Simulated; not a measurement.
# Ionising americium step by step, Am⁷²⁺ to Am⁹⁴⁺

An exercise on one series of results from a longer session: the logs are not shown, and one member is left open.

Method: Dirac Kohn-Sham, PBE, spin-unpolarised, spherical densities, point nucleus; open shells are shared between the two j in proportion to 2j + 1. Code: a radial shooting solver on a logarithmic mesh, Libxc functionals.

## Starting point

```
element             : americium (Z = 95)
charges             : 72 to 94
first configuration : [Ar] 3d5
last configuration  : 1s1
```

The outer shells:

Am⁷²⁺
```
[Ar] core
3d [↑ ][↑ ][↑ ][↑ ][↑ ]
```

Am⁹⁴⁺
```
1s [↑ ]
```

Set-up of the first run:

Settings of this run:

```text
Z 95
configuration [Ar] 3d5
relativity Dirac
functional pbe,pbe
spin unpolarised
j_filling average
nucleus point
c 137.035999084
```

Among the steps run: Am⁷²⁺, [Ar] 3d5.

One table of the session follows, with a row left open; its other results are not shown here.

From the orbitals of this run (lengths in bohr):

| level | <r> | outermost maximum (interpolated) | 90 % within | nodes |
| --- | --- | --- | --- | --- |
| 2s1/2 | 0.05345 | 0.0460 | 0.0847 | 1 |
| 2p1/2 | 0.04310 | 0.0326 | 0.0732 | 0 |
| 2p3/2 | 0.05359 | 0.0418 | 0.0870 | 0 |
| 3s1/2 | 0.1348 | 0.128 | 0.198 | 2 |
| 3p1/2 | 0.1259 | 0.118 | 0.190 | 1 |
| 3p3/2 | 0.1426 | 0.135 | 0.212 | 1 |
| 3d3/2 | 0.1217 | 0.102 | 0.187 | 0 |
| 3d5/2 | ? | ? | ? | ? |

Estimate the missing values for 3d5/2.

**Answer.** <r>: 0.1266; outermost maximum (interpolated): 0.107; 90 % within: 0.193; nodes: 0. In the column «<r>» it lies between 3p1/2 (0.1259) and 3s1/2 (0.1348).

To keep in mind: Spin polarisation and multiplet splitting are left out, so open shells lie too high by an amount that depends on their filling.

Cost: 23 timed runs behind this took 0.02 to 0.09 s of wall time each (median 0.05 s), on one thread (processor not recorded).
